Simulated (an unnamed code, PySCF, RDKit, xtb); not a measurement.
**CH5BeNS: a search for the lowest isomer**

Task: start from the formula CH5BeNS, draw up candidate structures, narrow them down in stages, and characterise the one that lies lowest at 298.15 K.

Plan: many cheap relaxations first (GFN2-xTB), then density-functional screening, relaxation at PBE0-D3(BJ)/pcseg-1, vibrations and a final energy. The numbers are computed, not measured.

4 further runs of the same task are left out: 4 set aside as unsound or not needed.

### Step 1. Candidates

All bonding patterns within simple valence rules are listed by program: one Lewis structure each, at most two rings and one unusual centre or charged pair. O–O, O–halogen and N–halogen bonds and N–N–N chains are not drawn. That gives 109 candidates, of which 1 could not be built in three dimensions.

c006 [BeH][S@](C)=N; c020 C=[NH+][BeH-][SH]; c029 [BeH2-][NH2+]C=S; c030 [BeH2-][N+](C)=S; c039 [NH3+][BeH-][C]#[SH]; c042 [CH3][BeH-][NH+]=S; c049 [BeH][S@](=C)N; c055 [BeH][S@@H]1[CH-][NH2+]1; c056 [BeH2-]/[S+]=N/C; c063 [BeH2-]/[NH+]=C/S; c065 C[S@+]1[BeH-][NH]1; c082 [BeH]/[SH]=[NH+]\[CH2-]; c092 [BeH-]1[CH2]N[SH+]1; c093 [BeH][CH2][SH]=N; c102 [BeH2-]/[S+]=N\C; c109 [BeH][CH2][NH2+][S-]; c118 S[C@@H]1[BeH-][NH2+]1; c120 [BeH2-][N@@H+]1C=[SH]1; c133 [BeH2-]/[NH+]=C\S; c137 C[S@@H]1[Be][NH]1; c139 [CH3][BeH-][S+]=N; c146 [BeH-]1[NH2+]C=[SH]1; c166 [BeH][S@H](#C)N; c171 [BeH][S][NH2+][CH2-]; c174 [BeH-]1[CH]=[SH][NH2+]1; c176 [NH2][Be][CH2]S; c177 C=[S@@]1[BeH-][NH2+]1; c179 [BeH-]1[NH2+]C[S]1; c189 [BeH][C-]([NH3+])S; c201 [BeH]/[SH]=[C-]/[NH3+]; c212 [BeH]/[CH]=[SH]\N; c227 C[N@@H+]1[BeH-][S]1; c244 [BeH]/[SH]=N/C; c263 [BeH][CH2]NS; c302 [BeH2-][N+]#SC; c304 [BeH2-][N+]1=[SH]C1; c311 [BeH2-][SH+]C=N; c312 C[N@]1[BeH-][SH+]1; c318 C=[N][BeH-][SH2+]; c322 [BeH]/[CH]=[SH]/N; and 68 more.

Candidates are built by distance geometry, with a force field where one applies, in up to four conformers (letters a to d). 4 starts with atoms placed at random are added, to find patterns that the rules miss.

### Step 2. Search with GFN2-xTB

All 131 starts are relaxed the same way. One of them, c896a (enumerated, embedded by distance geometry and UFF), in full:

start.xyz

```xyz
9
c896a
C     -0.931408    -2.131100    -0.098080
Be    -2.253200    -0.529129     1.057488
N     -1.348199    -0.909165    -0.395368
S     -0.878721    -0.116517    -1.861316
H     -3.884539    -0.715260    -0.310351
H     -3.840415    -0.733766    -0.327103
H     -1.269393    -2.566948     0.854227
H     -0.328235    -2.669533    -0.855165
H     -2.021891    -0.610469    -2.551222
```

Command:

```sh
$ xtb start.xyz --gfn 2 --opt
```

What it wrote, shortened:

```text
* xtb version 6.7.1
[...]
          :  # basis functions                  27          :
[...]
          :  # electrons                        22          :
[...]
          :  Hamiltonian                  GFN2-xTB          :
[...]
          :  net charge                          0          :
          :  unpaired electrons                  0          :
[...]
   *** convergence criteria satisfied after 146 iterations ***
[...]
   *** GEOMETRY OPTIMIZATION CONVERGED AFTER 106 ITERATIONS ***
[...]
   *** convergence criteria satisfied after 3 iterations ***
[...]
         ::                     SUMMARY                     ::
         :::::::::::::::::::::::::::::::::::::::::::::::::::::
         :: total energy             -11.500491108471 Eh    ::
         :: gradient norm              0.000886132223 Eh/a0 ::
         :: HOMO-LUMO gap              2.409579367616 eV    ::
         ::.................................................::
         :: SCC energy               -11.658019085801 Eh    ::
         :: -> isotropic ES           -0.022668724831 Eh    ::
         :: -> anisotropic ES          0.008655321441 Eh    ::
         :: -> anisotropic XC          0.018940839410 Eh    ::
         :: -> dispersion             -0.003412021743 Eh    ::
         :: repulsion energy           0.157527977329 Eh    ::
         :: add. restraining           0.000000000000 Eh    ::
         :: total charge               0.000000000000 e     ::
         :::::::::::::::::::::::::::::::::::::::::::::::::::::
[...]
        11        2.0000           -0.3730186             -10.1504 (HOMO)
        12                         -0.2844681              -7.7408 (LUMO)
[...]
          | TOTAL ENERGY              -11.500491108471 Eh   |
          | GRADIENT NORM               0.000886132223 Eh/α |
          | HOMO-LUMO GAP               2.409579367616 eV   |
           -------------------------------------------------
[...]
```

### Step 3. What the search left

118 of the 131 relaxations converged; 38 ended on a minimum already found. 80 distinct structures remain, the lowest 22 here:

```
label             start                 SMILES after     spin  energy (kcal/mol)           note
c179a             drawn       [BeH]1[NH2][CH2][S]1 ‡  singlet                0.0               
c227a             drawn        [CH3][NH]1[BeH][S]1 ‡  singlet                5.8               
c945a             drawn       [BeH]1[NH][CH2][SH]1 ‡  singlet                6.8               
c029a             drawn         [BeH2][S][CH][NH2] ‡  singlet                9.5  bonds changed
c895a             drawn                C[NH][Be][SH]  singlet               10.9               
c840a             drawn        [CH3][N]1[BeH][SH]1 ‡  singlet               12.9  bonds changed
c118a             drawn   [H]1[BeH2]2[NH][CH][S]12 ‡  singlet               13.9  bonds changed
 c617  random and drawn        [CH3][S]1[BeH][NH]1 ‡  singlet               14.5               
c780b             drawn         [CH2][NH][BeH][SH] ‡  singlet               14.9  bonds changed
c417b             drawn                   [BeH][S]CN  singlet               15.8               
c662a             drawn                C[S][Be][NH2]  singlet               16.6               
c133a             drawn  [BeH]1[NH][CH][S]1.[H][H] ‡  singlet               17.3     fell apart
 c907            random                  [BeH][NH]CS  singlet               17.5               
c063a             drawn                  [BeH][NH]CS  singlet               19.1  bonds changed
c925a             drawn                   [BeH][S]NC  singlet               21.9               
c950a             drawn                  [BeH][NH]SC  singlet               24.3               
c635b             drawn       [SH][Be]1[CH2][NH2]1 ‡  singlet               29.7  bonds changed
c460a  drawn and random       [SH][Be]1[CH2][NH2]1 ‡  singlet               30.1               
c102a             drawn          [BeH2][S][N][CH3] ‡  singlet               30.7               
c995a             drawn     [CH2]1[BeH]2[NH2][S]12 ‡  singlet               31.7  bonds changed
c326a             drawn     [NH2]1[BeH]2[SH][CH]12 ‡  singlet               32.6  bonds changed
c171a             drawn  [CH2][N]1[BeH][S]1.[H][H] ‡  singlet               33.0     fell apart
```

‡ marks the bonded skeleton alone, with all bonds drawn single: no Lewis structure was assigned that passes a check against the bond lengths.

### Step 4. Single points on the low minima

A choice of the minima (the low ones first, few conformers of a pattern, up to a cap) and the lowest that fell apart get a single point at r2SCAN-D4/def2-SVP on the tight-binding geometry, and one at HF/STO-3G for comparison. The lowest singlets are also tried as triplets at the same geometry (label ending in t). The first, c179a:

input.yaml

```yaml
basis:
  gaussian:
    orbitals: def2-SVP
crystal:
  periodic: [false, false, false]
  atoms:
    - {symbol: C, position_ang: [-1.171813, -1.606782, -1.042735]}
    - {symbol: Be, position_ang: [-2.406749, 0.033175, -0.063840]}
    - {symbol: "N", position_ang: [-2.329288, -1.731188, -0.148192]}
    - {symbol: S, position_ang: [-0.688966, 0.135869, -1.004469]}
    - {symbol: H, position_ang: [-3.313905, 0.770308, 0.453272]}
    - {symbol: H, position_ang: [-2.040827, -2.117816, 0.745480]}
    - {symbol: H, position_ang: [-3.041737, -2.351824, -0.522643]}
    - {symbol: H, position_ang: [-0.332198, -2.239120, -0.737263]}
    - {symbol: H, position_ang: [-1.451872, -1.870169, -2.063956]}
scf:
  lower_state_search: "off"
hamiltonian:
  xc: {name: r2SCAN}
  dispersion: d4
```

Command:

```sh
$ dft run input.yaml --threads 2 --pin off --max-ram 4350MiB --events-out events.jsonl --progress --plain --runs-dir runs
```

What it wrote, shortened:

```text
Warning: RAYON_NUM_THREADS=2 ignored (pool sized by the plan → 2); use --threads N
Functional definition: r2SCAN
  name "r2SCAN"
[...]
959 factors; their error is unknown
[...]
mean field -13837.78237364 eV, -508.5291226456 hartree, gradient 7.2e-6 eV, S^2 0.000000; 0 other end points of the search recorded, 0 dependent functions left out
reference -13837.78238644 eV, -508.5291231160 hartree; 19, 19 occupied and 61, 61 virtual orbitals, 959 factors
Total energy: -13837.82596105 eV, -508.5307244532 hartree
Checks for a lower state left out: stability, starts, cluster_reference, orbital_swaps, neighbouring_geometries, increment
```

Wall time 1.4 s (2 threads of AMD EPYC 7R43 (Zen 3), shared host).

Relative energies in kcal/mol, each column from its lowest structure that stays in one piece:

```
 label                       SMILES     spin  GFN2-xTB  HF/STO-3G  r2SCAN-D4/def2-SVP
 c662a                C[S][Be][NH2]  singlet      16.6        0.0                 0.0
 c895a                C[NH][Be][SH]  singlet      10.9        1.3                 2.2
 c635b       [SH][Be]1[CH2][NH2]1 ‡  singlet      29.7       20.4                22.6
 c179a       [BeH]1[NH2][CH2][S]1 ‡  singlet       0.0       11.3                25.7
 c780b         [CH2][NH][BeH][SH] ‡  singlet      14.9       45.3                30.5
 c227a        [CH3][NH]1[BeH][S]1 ‡  singlet       5.8       23.2                40.1
 c417b                   [BeH][S]CN  singlet      15.8       46.2                41.5
  c907                  [BeH][NH]CS  singlet      17.5       53.2                44.1
 c063a                  [BeH][NH]CS  singlet      19.1       54.0                44.6
 c945a       [BeH]1[NH][CH2][SH]1 ‡  singlet       6.8       33.3                45.3
  c617        [CH3][S]1[BeH][NH]1 ‡  singlet      14.5       44.4                50.3
 c133a  [BeH]1[NH][CH][S]1.[H][H] ‡  singlet      17.3       75.6                54.7
 c840a        [CH3][N]1[BeH][SH]1 ‡  singlet      12.9       47.2                55.1
 c950a                  [BeH][NH]SC  singlet      24.3       51.5                56.2
 c925a                   [BeH][S]NC  singlet      21.9       64.1                64.4
 c029a         [BeH2][S][CH][NH2] ‡  singlet       9.5       88.9                70.8
 c118a   [H]1[BeH2]2[NH][CH][S]12 ‡  singlet      13.9       99.9                79.1
c662at                C[S][Be][NH2]  triplet         –          –               115.7
c895at                C[NH][Be][SH]  triplet         –          –               120.4
c635bt       [SH][Be]1[CH2][NH2]1 ‡  triplet         –          –               140.8
```

‡ marks the bonded skeleton alone, with all bonds drawn single: no Lewis structure was assigned that passes a check against the bond lengths.

### Step 5. Third filter: density-functional geometries

3 candidates are relaxed at PBE0-D3(BJ)/pcseg-1 (chosen among the lowest in one piece). The first, c662a:

input.yaml

```yaml
crystal:
  periodic: [false, false, false]
  atoms:
    - {symbol: C, position_ang: [-2.287356, -0.535198, 0.878504]}
    - {symbol: Be, position_ang: [0.034771, -2.296611, 0.293663]}
    - {symbol: "N", position_ang: [0.617216, -3.650991, 0.589532]}
    - {symbol: S, position_ang: [-0.726642, -0.578605, -0.079722]}
    - {symbol: H, position_ang: [-2.074105, -0.609793, 1.939521]}
    - {symbol: H, position_ang: [-2.748621, 0.423371, 0.660551]}
    - {symbol: H, position_ang: [-2.941842, -1.340662, 0.563200]}
    - {symbol: H, position_ang: [0.465927, -4.504339, 0.076599]}
    - {symbol: H, position_ang: [1.264113, -3.888348, 1.323933]}
basis:
  gaussian: {orbitals: pcseg-1.json}
hamiltonian: {xc: pbe0, dispersion: d3bj}
scf: {lower_state_search: off}
relax: {f_tol: 0.003}
```

The basis set pcseg-1 is read from a file made from the Basis Set Exchange's data (not shown).

Command:

```sh
$ dft run input.yaml --threads 2 --pin off --max-ram 4350MiB --events-out events.jsonl --progress --plain --runs-dir runs
```

What it wrote, shortened:

```text
Warning: RAYON_NUM_THREADS=2 ignored (pool sized by the plan → 2); use --threads N
[...]
Functional definition: PBE0
  name "PBE0"
[...]
918 factors; integrals over basis functions are off by at most 3.4e-4 eV
[...]
mean field -13838.41293490 eV, -508.5522953444 hartree, gradient 7.7e-6 eV, S^2 0.000000; 0 other end points of the search recorded, 0 dependent functions left out
[...]
Atom 5 at    -2.741444     0.401388     0.680931 Å, force    -0.000364     0.000869    -0.000310 eV/Å
Atom 6 at    -2.932212    -1.358637     0.557706 Å, force    -0.000001     0.001064    -0.000579 eV/Å
Atom 7 at     0.428020    -4.484944     0.065627 Å, force     0.000491    -0.000814    -0.000749 eV/Å
Atom 8 at     1.244959    -3.844419     1.350181 Å, force    -0.000442    -0.000239    -0.000128 eV/Å
Dipole moment:    -0.089016    -0.421438     0.266310 e Å
Checks for a lower state left out: stability, starts, cluster_reference, orbital_swaps, neighbouring_geometries, increment
```

Run time: 9.6 s. Hardware: 2 threads of AMD EPYC 7R43 (Zen 3), shared host.

Energy change by step (eV): 0.0000, -0.0203, -0.0191, -0.0233, -0.0245, -0.0245.

After the run. Bond lengths: Be2–N3 1.504 Å, C1–S4 1.832 Å, Be2–S4 1.905 Å, C1–H5 1.094 Å, C1–H6 1.094 Å, C1–H7 1.094 Å, N3–H8 1.014 Å, N3–H9 1.014 Å. Some angles: N3–Be2–S4 179.3°, C1–S4–Be2 102.3°, Be2–N3–H8 125.4°, Be2–N3–H9 125.4°, S4–C1–H5 111.6°, S4–C1–H6 106.9°, S4–C1–H7 111.7°, H8–N3–H9 109.1°, H5–C1–H6 108.4°, H5–C1–H7 109.6°.

### Step 6. Ranking at PBE0-D3(BJ)/pcseg-1

```
label     spin  r2SCAN-D4/def2-SVP (kcal/mol)  PBE0-D3(BJ)/pcseg-1, relaxed (kcal/mol)   time
c662a  singlet                            0.0                                      0.0  9.6 s
c895a  singlet                            2.2                                      2.5   13 s
c635b  singlet                           22.6                                     21.4   13 s
```

c662a: Bond lengths: Be2–N3 1.504 Å, C1–S4 1.832 Å, Be2–S4 1.905 Å, C1–H5 1.094 Å, C1–H6 1.094 Å, C1–H7 1.094 Å, N3–H8 1.014 Å, N3–H9 1.014 Å. Some angles: N3–Be2–S4 179.3°, C1–S4–Be2 102.3°, Be2–N3–H8 125.4°, Be2–N3–H9 125.4°, S4–C1–H5 111.6°, S4–C1–H6 106.9°, S4–C1–H7 111.7°, H8–N3–H9 109.1°, H5–C1–H6 108.4°, H5–C1–H7 109.6°.

c895a: Bond lengths: C1–N3 1.449 Å, Be2–N3 1.503 Å, Be2–S4 1.910 Å, C1–H5 1.100 Å, C1–H6 1.100 Å, C1–H7 1.096 Å, N3–H8 1.016 Å, S4–H9 1.353 Å. Some angles: C1–N3–Be2 128.8°, N3–Be2–S4 178.6°, C1–N3–H8 111.5°, Be2–N3–H8 119.6°, N3–C1–H5 112.3°, N3–C1–H6 112.2°, N3–C1–H7 110.1°, Be2–S4–H9 95.5°, H5–C1–H6 107.8°, H5–C1–H7 107.1°.

c635b: Bond lengths: C1–Be2 1.678 Å, C1–N3 1.524 Å, Be2–N3 1.722 Å, Be2–S4 1.923 Å, C1–H5 1.094 Å, C1–H6 1.094 Å, N3–H7 1.017 Å, N3–H8 1.017 Å, S4–H9 1.352 Å. Some angles: C1–Be2–N3 53.2°, C1–Be2–S4 169.8°, N3–Be2–S4 137.0°, Be2–C1–N3 64.9°, C1–N3–Be2 61.9°, Be2–C1–H5 124.1°, Be2–C1–H6 124.1°, N3–C1–H5 110.8°, N3–C1–H6 110.8°, C1–N3–H7 115.6°.

### Step 7. Harmonic analysis of the finalists

The lowest few in one piece go on as finalists. Harmonic vibrations at PBE0-D3(BJ)/pcseg-1 test each finalist and give the zero-point energy and the thermal terms. The first, c662a:

input.yaml

```yaml
crystal:
  periodic: [false, false, false]
  atoms:
    - {symbol: C, position_ang: [-2.253474, -0.559270, 0.868833]}
    - {symbol: Be, position_ang: [0.016938, -2.285611, 0.292077]}
    - {symbol: N, position_ang: [0.598839, -3.638776, 0.596785]}
    - {symbol: S, position_ang: [-0.703308, -0.568411, -0.107631]}
    - {symbol: H, position_ang: [-2.054858, -0.642496, 1.941272]}
    - {symbol: H, position_ang: [-2.741444, 0.401388, 0.680931]}
    - {symbol: H, position_ang: [-2.932212, -1.358637, 0.557706]}
    - {symbol: H, position_ang: [0.428020, -4.484944, 0.065627]}
    - {symbol: H, position_ang: [1.244959, -3.844419, 1.350181]}
basis:
  gaussian: {orbitals: pcseg-1.json}
hamiltonian: {xc: pbe0, dispersion: d3bj}
scf: {lower_state_search: off}
phonons: {}
```

The basis set pcseg-1 is read from a file made from the Basis Set Exchange's data (not shown).

Command:

```sh
$ dft run input.yaml --threads 2 --pin off --max-ram 4350MiB --events-out events.jsonl --progress --plain --runs-dir runs
```

What it wrote, shortened:

```text
Warning: RAYON_NUM_THREADS=2 ignored (pool sized by the plan → 2); use --threads N
[... 2 set-up lines as earlier in the session ...]
[...]
919 factors; integrals over basis functions are off by at most 3.6e-4 eV
[...]
mean field -13838.43649470 eV, -508.5531611509 hartree, gradient 7.5e-6 eV, S^2 0.000000; 0 other end points of the search recorded, 0 dependent functions left out
[...]
Atom 7 at     0.428020    -4.484944     0.065627 Å, force     0.000494    -0.000823    -0.000751 eV/Å
Atom 8 at     1.244959    -3.844419     1.350181 Å, force    -0.000445    -0.000243    -0.000135 eV/Å
Dipole moment:    -0.089017    -0.421438     0.266310 e Å
Vibrations: 72.17 110.06 215.68 229.77 347.23 439.16 489.94 674.16 722.84 970.35 986.32 1287.71 1356.77 1473.01 1478.24 1552.71 3084.78 3191.91 3194.24 3601.75 3686.79 cm⁻¹, zero-point energy 1.808036 eV
Checks for a lower state left out: stability, starts, cluster_reference, orbital_swaps, neighbouring_geometries, increment
```

Wall time 62 s (2 threads of AMD EPYC 7R43 (Zen 3), shared host).

### Step 8. Thermal terms of the finalists

At 298.15 K and 1 atm, ideal gas, rigid rotor and harmonic oscillator:

```
label                  SMILES     spin  point group  lowest mode (cm⁻¹)  zero-point (kcal/mol)  G − E (kcal/mol)
c662a           C[S][Be][NH2]  singlet           Cs                  72                   41.7              22.8
c895a           C[NH][Be][SH]  singlet           C1                 108                   41.2              22.3
c635b  [SH][Be]1[CH2][NH2]1 ‡  singlet           Cs                 175                   41.2              23.2
```

Chiral structures get −RT ln 2 for their mirror image.

‡ marks the bonded skeleton alone, with all bonds drawn single: no Lewis structure was assigned that passes a check against the bond lengths.

### Step 9. The final energy

Each finalist gets a single point at CCSD(T)/def2-TZVP.

c662a, CCSD(T)/def2-TZVP:

input.yaml

```yaml
crystal:
  periodic: [false, false, false]
  atoms:
    - symbol: C
      position_ang: [-2.253474, -0.559270, 0.868833]
    - symbol: Be
      position_ang: [0.016938, -2.285611, 0.292077]
    - symbol: N
      position_ang: [0.598839, -3.638776, 0.596785]
    - symbol: S
      position_ang: [-0.703308, -0.568411, -0.107631]
    - symbol: H
      position_ang: [-2.054858, -0.642496, 1.941272]
    - symbol: H
      position_ang: [-2.741444, 0.401388, 0.680931]
    - symbol: H
      position_ang: [-2.932212, -1.358637, 0.557706]
    - symbol: H
      position_ang: [0.428020, -4.484944, 0.065627]
    - symbol: H
      position_ang: [1.244959, -3.844419, 1.350181]
basis:
  gaussian:
    orbitals: def2-TZVP
correlation:
  method: ccsd_t
  frozen_orbitals: {S: 5, H: 0, C: 1, Be: 0, "N": 1}
```

Command:

```sh
$ dft run input.yaml --threads 2 --pin off --max-ram 4350MiB --events-out events.jsonl --progress --plain --runs-dir runs
```

What it wrote, shortened:

```text
Warning: RAYON_NUM_THREADS=2 ignored (pool sized by the plan → 2); use --threads N
Functional definition: HF
  name "HF"
[...]
1014 factors; integrals over basis functions are off by at most 1.4e-3 eV
[...]
mean field -13810.48032855 eV, -507.5257909943 hartree, gradient 1.6e-6 eV, S^2 0.000000; 0 other end points of the search recorded, 0 dependent functions left out
7 core orbitals not correlated: weight in the atoms' cores, before any rotation towards them, 1.000 or more for the frozen orbitals, at most 0.000 for the correlated occupied ones
reference -13810.48032855 eV, -507.5257909943 hartree; 12, 12 occupied and 129, 129 virtual orbitals, 1014 factors
second order -16.89151241 eV of doubles, -0.00000000 eV of singles
cycle   1  -17.63128772 eV  change   -7.4e-1 eV  update   8.1e-2
[...]
cycle   9  -18.10381151 eV  change    2.6e-6 eV  update   1.6e-5
perturbative correction -0.69168133 eV, -0.0254188201 hartree
Total energy: -13829.27582139 eV, -508.2165126161 hartree
```

Wall time 23 s (2 threads of AMD EPYC 7R43 (Zen 3), shared host); peak memory 1 GiB.

### Step 10. c895a at CCSD(T)/def2-TZVP

input.yaml

```yaml
basis:
  gaussian: {orbitals: def2-TZVP}
crystal:
  periodic: [false, false, false]
  atoms:
    - {symbol: C, position_ang: [-2.263744, -1.713267, 0.558968]}
    - {symbol: Be, position_ang: [0.204398, -1.406693, -0.391034]}
    - {symbol: "N", position_ang: [-0.977860, -1.052300, 0.466790]}
    - {symbol: S, position_ang: [1.717479, -1.891667, -1.450992]}
    - {symbol: H, position_ang: [-3.095106, -1.048294, 0.280582]}
    - {symbol: H, position_ang: [-2.463407, -2.095817, 1.571116]}
    - {symbol: H, position_ang: [-2.296179, -2.572066, -0.121740]}
    - {symbol: H, position_ang: [-0.923098, -0.254609, 1.092972]}
    - {symbol: H, position_ang: [1.375030, -1.135359, -2.519153]}
correlation: {method: ccsd_t, frozen_orbitals: {S: 5, H: 0, C: 1, Be: 0, "N": 1}}
```

Command:

```sh
$ dft run input.yaml --threads 2 --pin off --max-ram 4350MiB --events-out events.jsonl --progress --plain --runs-dir runs
```

What it wrote, shortened:

```text
Warning: RAYON_NUM_THREADS=2 ignored (pool sized by the plan → 2); use --threads N
[... 2 set-up lines as earlier in the session ...]
[...]
1016 factors; integrals over basis functions are off by at most 1.2e-3 eV
[...]
mean field -13810.37139090 eV, -507.5217876095 hartree, gradient 1.4e-6 eV, S^2 0.000000; 0 other end points of the search recorded, 0 dependent functions left out
7 core orbitals not correlated: weight in the atoms' cores, before any rotation towards them, 1.000 or more for the frozen orbitals, at most 0.000 for the correlated occupied ones
reference -13810.37139090 eV, -507.5217876095 hartree; 12, 12 occupied and 129, 129 virtual orbitals, 1016 factors
second order -16.81045426 eV of doubles, -0.00000000 eV of singles
cycle   1  -17.59806678 eV  change   -7.9e-1 eV  update   8.2e-2
[...]
cycle   9  -18.07975386 eV  change   -1.9e-7 eV  update   1.6e-5
perturbative correction -0.67789559 eV, -0.0249122033 hartree
Total energy: -13829.12904034 eV, -508.2111185121 hartree
```

It took 23 s on 2 threads of AMD EPYC 7R43 (Zen 3), shared host; peak memory 1 GiB.

[end of part 1 of 2]
